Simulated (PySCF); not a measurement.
# C₄H₁₀BN: runs on many settings, part 2 of 2

PySCF 2.14.0. Atoms count from 0. Earlier steps stand in the parts before.

### Step 5. Nuclear shieldings: PBE/6-311+G(2d,p)

What the job is given:

```
{"job": {"kind": "nmr", "xc": "PBE", "basis": "6-311+G(2d,p)", "pop": true}, "charge": 0, "multiplicity": 1}
C      2.864144    -0.256173     0.186269
N      1.522487     0.071188     0.607380
B      0.340222    -0.164079    -0.068433
C     -1.014171     0.275162     0.577489
C     -2.264033    -0.551904     0.373605
C     -2.151509     0.777873    -0.282991
H      2.823242    -0.757721    -0.777780
H      3.350317    -0.920209     0.907462
H      3.476110     0.645717     0.086052
H      1.509611     0.527145     1.509446
H      0.379668    -0.694409    -1.114608
H     -0.958716     0.753127     1.552478
H     -2.188305    -1.432803    -0.245711
H     -2.944667    -0.664467     1.205252
H     -1.998478     0.807441    -1.351117
H     -2.753522     1.593055     0.091279
```

With the program's defaults for keys left out, this is: GIAO PBE/6-311+G(2d,p) NMR shielding, non-relativistic, gas phase.

Output:

```text
coarse grid: 12696 points
cycle   1  E = -237.6948716957  dE =  4.772e-01  |g| = 6.157e-01  |ddm| = 3.312e+00
cycle   2  E = -237.5430383898  dE =  1.518e-01  |g| = 9.826e-01  |ddm| = 2.774e+00
cycle   3  E = -237.8019498783  dE = -2.589e-01  |g| = 9.551e-02  |ddm| = 2.057e+00
cycle   4  E = -237.8035803680  dE = -1.630e-03  |g| = 4.927e-02  |ddm| = 1.063e-01
cycle   5  E = -237.8040569297  dE = -4.766e-04  |g| = 1.818e-02  |ddm| = 4.436e-02
cycle   6  E = -237.8041187799  dE = -6.185e-05  |g| = 6.743e-03  |ddm| = 1.977e-02
cycle   7  E = -237.8041298244  dE = -1.104e-05  |g| = 7.577e-04  |ddm| = 5.711e-03
cycle   8  E = -237.8041299491  dE = -1.247e-07  |g| = 3.518e-04  |ddm| = 1.596e-03
final grid: 120752 points
cycle   9  E = -237.7897237445  dE = -8.914e-05  |g| = 1.428e-02  |ddm| = 1.130e-01
cycle  10  E = -237.7896519003  dE =  7.184e-05  |g| = 2.191e-02  |ddm| = 4.728e-02
cycle  11  E = -237.7897735901  dE = -1.217e-04  |g| = 1.921e-03  |ddm| = 2.986e-02
cycle  12  E = -237.7897742962  dE = -7.061e-07  |g| = 8.218e-04  |ddm| = 1.818e-03
cycle  13  E = -237.7897744301  dE = -1.339e-07  |g| = 2.476e-04  |ddm| = 7.471e-04
cycle  14  E = -237.7897744442  dE = -1.408e-08  |g| = 5.526e-05  |ddm| = 2.568e-04
cycle  15  E = -237.7897744450  dE = -7.594e-10  |g| = 1.114e-05  |ddm| = 6.381e-05
converged SCF energy = -237.7897744450

GIAO shielding tensors (ppm)
atom      isotropic    diamagn.    paramagn.     s11        s22        s33       span
  0 C      146.870     243.626     -96.756    126.351    127.393    186.867     60.515
  1 N      137.263     312.673    -175.410     39.332    175.814    196.642    157.311
  2 B       59.727     196.188    -136.461     19.364     60.153     99.665     80.301
  3 C      176.586     239.810     -63.224    137.597    168.408    223.753     86.156
  4 C      179.549     245.733     -66.183    152.171    177.398    209.079     56.909
  5 C      179.644     245.489     -65.845    152.445    177.484    209.003     56.558
  6 H       28.704      29.496      -0.792     25.601     27.950     32.562      6.961
  7 H       28.762      28.864      -0.102     24.485     26.910     34.890     10.404
  8 H       28.747      28.979      -0.232     24.453     26.893     34.895     10.442
  9 H       27.624      32.193      -4.569     22.111     29.410     31.352      9.241
 10 H       27.456      33.387      -5.931     24.460     26.774     31.134      6.674
 11 H       32.124      31.264       0.860     25.976     30.331     40.064     14.087
 12 H       31.549      31.383       0.166     26.020     28.386     40.241     14.221
 13 H       31.334      30.459       0.875     25.892     27.489     40.621     14.728
 14 H       31.548      31.444       0.103     26.018     28.383     40.242     14.224
 15 H       31.342      30.480       0.862     25.901     27.488     40.636     14.734
```

Run time: 61 s. Hardware: 1 thread of Arm Neoverse N1, shared host; peak memory 0.75 GiB.

The references, computed at this level on geometries of the same kind, shield at (ppm): 1H TMS 31.91, 13C TMS 185.1, 15N NH3 262.9. Their shielding less the atom's gives the shift. The references are single molecules in the gas phase, so shifts against H2O, NH3, PH3, H3PO4 or CFCl3 are not on the usual liquid scales and can be off by tens of ppm. Atoms listed in one row are averaged.

| atoms | environment | σ (ppm) | δ (ppm) |
| --- | --- | --- | --- |
| C0 | methyl carbon bonded to N | 146.9 | 38.2 |
| C3 | three-membered-ring carbon | 176.6 | 8.5 |
| C4, C5 | three-membered-ring carbon | 179.6 | 5.5 |
| H10 | hydrogen on a boron bonded to C, N | 27.46 | 4.46 |
| H9 | hydrogen on a nitrogen bonded to C, B | 27.62 | 4.29 |
| H6, H7, H8 | hydrogen on a methyl carbon bonded to N | 28.74 | 3.18 |
| H13, H15 | hydrogen on a three-membered-ring carbon | 31.34 | 0.58 |
| H12, H14 | hydrogen on a three-membered-ring carbon | 31.55 | 0.37 |
| H11 | hydrogen on a three-membered-ring carbon | 32.12 | -0.21 |
| N1 | nitrogen bonded to C, B, H | 137.3 | 125.6 |
| B2 | boron bonded to C, N, H | 59.7 | – |

Charges from the same density, by scheme (e):

| atoms | IAO | Hirshfeld | ESP fit |
| --- | --- | --- | --- |
| C0 | -0.32 | -0.05 | -0.17 |
| N1 | -0.34 | -0.15 | -0.28 |
| B2 | 0.06 | 0.10 | 0.04 |
| C3 | -0.27 | -0.11 | -0.18 |
| C4, C5 | -0.29 | -0.08 | -0.32 |

Mulliken charges and Mayer bond orders break down with diffuse functions, so they are left out here.

With diffuse functions Mulliken charges and Mayer bond orders lose their meaning; the other schemes are steadier.

Ring of atoms C3, C4, C5: NICS(0) -43.7, NICS(1) -8.2, NICS(1)zz -24.5 ppm (means of both faces).

In rings of three or four atoms NICS is ruled by the nearby σ bonds, so it says little on aromaticity.

### Step 6. Ultraviolet spectrum: PW91/STO-3G

The job, as its differences from that of step 5:

```diff
@@ -1,2 +1,2 @@
-{"job": {"kind": "nmr", "xc": "PBE", "basis": "6-311+G(2d,p)", "pop": true}, "charge": 0, "multiplicity": 1}
+{"job": {"kind": "uv", "xc": "PW91", "basis": "STO-3G", "nstates": 3, "ntriplets": 0, "tda": false, "grid": 1}, "charge": 0, "multiplicity": 1}
 C      2.864144    -0.256173     0.186269
```

Level: TDDFT PW91/STO-3G, vertical, gas phase, core orbitals frozen in the response.

Output:

```text
final grid: 55744 points
cycle   1  E = -234.9946753289  dE =  5.228e-01  |g| = 3.018e-01  |ddm| = 4.950e+00
cycle   2  E = -234.9808740237  dE =  1.380e-02  |g| = 3.834e-01  |ddm| = 8.685e-01
cycle   3  E = -235.0209382742  dE = -4.006e-02  |g| = 9.419e-02  |ddm| = 5.472e-01
cycle   4  E = -235.0240874690  dE = -3.149e-03  |g| = 1.393e-02  |ddm| = 1.488e-01
cycle   5  E = -235.0241380544  dE = -5.059e-05  |g| = 5.446e-03  |ddm| = 2.294e-02
cycle   6  E = -235.0241466829  dE = -8.628e-06  |g| = 1.071e-03  |ddm| = 7.727e-03
cycle   7  E = -235.0241470741  dE = -3.912e-07  |g| = 2.464e-04  |ddm| = 1.703e-03
cycle   8  E = -235.0241470950  dE = -2.098e-08  |g| = 3.246e-05  |ddm| = 3.911e-04
cycle   9  E = -235.0241470954  dE = -3.855e-10  |g| = 4.372e-06  |ddm| = 5.101e-05
converged SCF energy = -235.0241470954

Static polarisability (au): isotropic 33.670, principal 22.703 29.040 49.266

Singlet excitations
state   eV       nm        f      main configurations
  1   8.2998    149.4   0.01574   H-1->L 0.97
  2   8.4534    146.7   0.56869   H->L 0.78, H-2->L 0.19
  3   8.7744    141.3   0.00784   H-3->L 0.99
```

Wall time 5.9 s (1 thread of Arm Neoverse N1, shared host); peak memory 0.57 GiB.

This run: HOMO -4.11 eV, LUMO 2.86 eV; lowest singlet 8.30 eV.

### Step 7. Run by run: electronic excitations

Excitations and ground-state properties, with basis size and wall time:

| run | lowest singlet (eV) | brightest (eV) | f | gap (eV) | α (Å³) | μ (D) | functions | time |
| --- | --- | --- | --- | --- | --- | --- | --- | --- |
| PBE0/def2-SVPD in dimethylsulfoxide | 6.88 | 7.05 | 0.558 | 7.84 | 13.88 | 2.16 | 200 | 40 s |
| wB97X-D/6-31++G** | 6.47 | 6.47 | 0.000 | 10.24 | 10.08 | 1.64 | 168 | 36 s |
| PW91/STO-3G | 8.30 | 8.45 | 0.569 | 6.97 | 4.99 | 2.08 | 40 | 5.9 s |

### Step 8. Results

What follows sums up all 2 parts.

| quantity | value |
| --- | --- |
| lowest singlet (PBE0/def2-SVPD) | 6.88 eV (180 nm), f = 0.002 |
| brightest single state of those computed | state 2, 7.05 eV, f = 0.558 |
| lowest triplet | 5.51 eV |
| largest coupling of the table (PBE0/cc-pVDZ) | 1J(C,H) C4–H13, 161.5 Hz |
| 13C shifts against TMS (PBE/6-311+G(2d,p), means over atoms taken as alike) | 38.2, 8.5, 5.5 ppm |
| 1H shifts against TMS (PBE/6-311+G(2d,p), means over atoms taken as alike) | 4.46, 4.29, 3.18, 0.58, 0.37, -0.21 ppm |
| 15N shifts against NH3 (PBE/6-311+G(2d,p)) | 125.6 ppm |
| shieldings of B (PBE/6-311+G(2d,p)) | B2 59.7 ppm |
| range of the lowest singlet | 6.47 to 8.30 eV |
| property runs in this session | 5, of which 0 failed and 1 gave unsound results |

In words: Single values in the summary come from the first run of each kind that ended normally (PBE0/def2-SVPD; PBE0/cc-pVDZ; PBE/6-311+G(2d,p)), which need not be the best level. The lowest singlet, at 6.88 eV, is HOMO→LUMO+1 0.93 and is weak; of the 6 states computed, the strongest absorption comes from state 2 at 7.05 eV. The lowest triplet lies 1.37 eV below the lowest singlet. Of the pairs tabulated at PBE0/cc-pVDZ, C4–H13 (mean over like pairs) couples most strongly (161.5 Hz; Fermi contact 160.1 Hz). Couplings across rotatable bonds belong to this one conformer; where others are populated, the observed values are averages. At PBE/6-311+G(2d,p): The widest tensor belongs to N1: span 157 ppm, with a paramagnetic part of -175 ppm. The lowest singlet runs from 6.47 eV (wB97X-D/6-31++G**) to 8.30 eV (PW91/STO-3G), while the orbital gap spans 6.97 to 10.24 eV. A minimal basis can't describe excited states, so its value is no measure of the functional. The lowest state need not be the same one in every run. The runs solved for a few states only, so the brightest column depends on that window. Couplings from bases without tight functions are rough.
